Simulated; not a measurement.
# Ga2Cl: a trial structure relaxed

Aim: relax Ga2Cl from this start, anti-tetragonal zirconia type (P4_2/nmc, No. 137), and see where it ends.

Computed with an electronic-structure code (DFT PBE, scalar-relativistic, plane waves, PAW, unless a step's input says otherwise).

## (1) The starting structure

Symmetry: P4_2/nmc, No. 137, tetragonal system. Conventional cell: a = 4.491 Å, b = 4.491 Å, c = 6.466 Å, α = 90.00°, β = 90.00°, γ = 90.00°. Ga (site symmetry 2mm) is surrounded by 4 Cl at 2.60 to 2.95 Å. Around Cl (site symmetry -4m2) lie 8 Ga at 2.60 to 2.95 Å.

Structure file:

```
Ga Cl
1.0
     4.49119    0.00000    0.00000
     0.00000    4.49119    0.00000
     0.00000    0.00000    6.46558
Ga Cl
4 2
Direct
  0.00000 0.50000 0.20300
  0.00000 0.50000 0.70300
  0.50000 0.00000 0.29700
  0.50000 0.00000 0.79700
  0.00000 0.00000 0.00000
  0.50000 0.50000 0.50000
```

This is candidate A: anti-tetragonal zirconia type (P4_2/nmc, No. 137).

## (2) A first look at the start (candidate A)

Input file input.yaml:

```yaml
crystal:
  lattice:
    - [4.4911861352, 0.0, 0.0]
    - [0.0, 4.4911861352, 0.0]
    - [0.0, 0.0, 6.4655795506]
  atoms:
    - { symbol: Ga, position: [0.0, 0.5, 0.203] }
    - { symbol: Ga, position: [0.0, 0.5, 0.703] }
    - { symbol: Ga, position: [0.5, 0.0, 0.297] }
    - { symbol: Ga, position: [0.5, 0.0, 0.797] }
    - { symbol: Cl, position: [0.0, 0.0, 0.0] }
    - { symbol: Cl, position: [0.5, 0.5, 0.5] }
basis:
  ecutwfc: 420
kpoints:
  mp_grid: { grid: [4, 4, 4] }
hamiltonian:
  xc: pbe
scf:
  occupations: { method: gaussian, width: 0.1 }
  lower_state_search: "off"
output:
  forces: true
  stress: true
  eigenvalues: true
```

Launch:

```sh
$ dft run input.yaml --threads 1 --pin off --max-ram 2560MiB --backend cpu --events-out ev --progress --plain --runs-dir out
```

The log of the run (excerpt; [...] marks lines left out):

```text
Warning: RAYON_NUM_THREADS=1 ignored (pool sized by the plan → 1); use --threads N
[...]
Pseudopotentials: kind: paw
Pseudopotential: Ga, paw, valence charge 13, recommended cutoff 420 eV (normal), Ga.paw
Pseudopotential: Cl, paw, valence charge 7, recommended cutoff 420 eV (normal), Cl.paw
Functional definition: PBE
[...]
Crystal: 6 atoms, lattice volume = 130.416 Å³
Basis set: ecut = 420 eV, 2541 PW (Γ), exchange–correlation on 64×64×90 points (8 copies of the dense FFT grid, shifted against one another)
Bands: 40, of which v1, the nominal top of the filled ones, is band 33 counted from 1 (32 counted from 0)
Symmetry: 16 space group operations
Space group: P42/nmc (ITA 137), of the structure as read, at distance tolerance 5.1e-5 Å
[...]
SCF converged after 8 iterations
Free energy (F): -17289.534527 eV
[...]
E sigma→0 (E₀):  -17289.527124 eV
Entropy (-TS):   -0.014805 eV (-2.468 meV/atom)
Fermi energy:    7.785341 eV
[...]
--- Forces (eV/Å), atoms counted from 1 ---
  atom   1  Ga     0.00000000     0.00000000     0.18081123
  atom   2  Ga    -0.00000000     0.00000000     0.18081123
  atom   3  Ga     0.00000000     0.00000000    -0.18081123
  atom   4  Ga     0.00000000     0.00000000    -0.18081123
  atom   5  Cl     0.00000000     0.00000000     0.00000000
  atom   6  Cl     0.00000000     0.00000000     0.00000000
[...]
--- Stress (GPa, compression-positive) ---
       12.654943       0.000000       0.000000
        0.000000      12.654943       0.000000
        0.000000       0.000000      11.048499
  P = ⅓ Tr σ = 12.1195 GPa (121.195 kbar)
--- Band table (eV; the first three rows and the last of 18) ---
[...]
```

Wall time 6 s (1 thread of Intel Xeon Platinum 8488C (Sapphire Rapids), shared host); peak memory 0.43 GiB.

The probe gives pressure 12.1 GPa, largest force 0.18 eV/Å, gap on this mesh none (metal). Stress or forces are large, so a loose relaxation on a coarse mesh comes first.

[end of part 1 of 4]
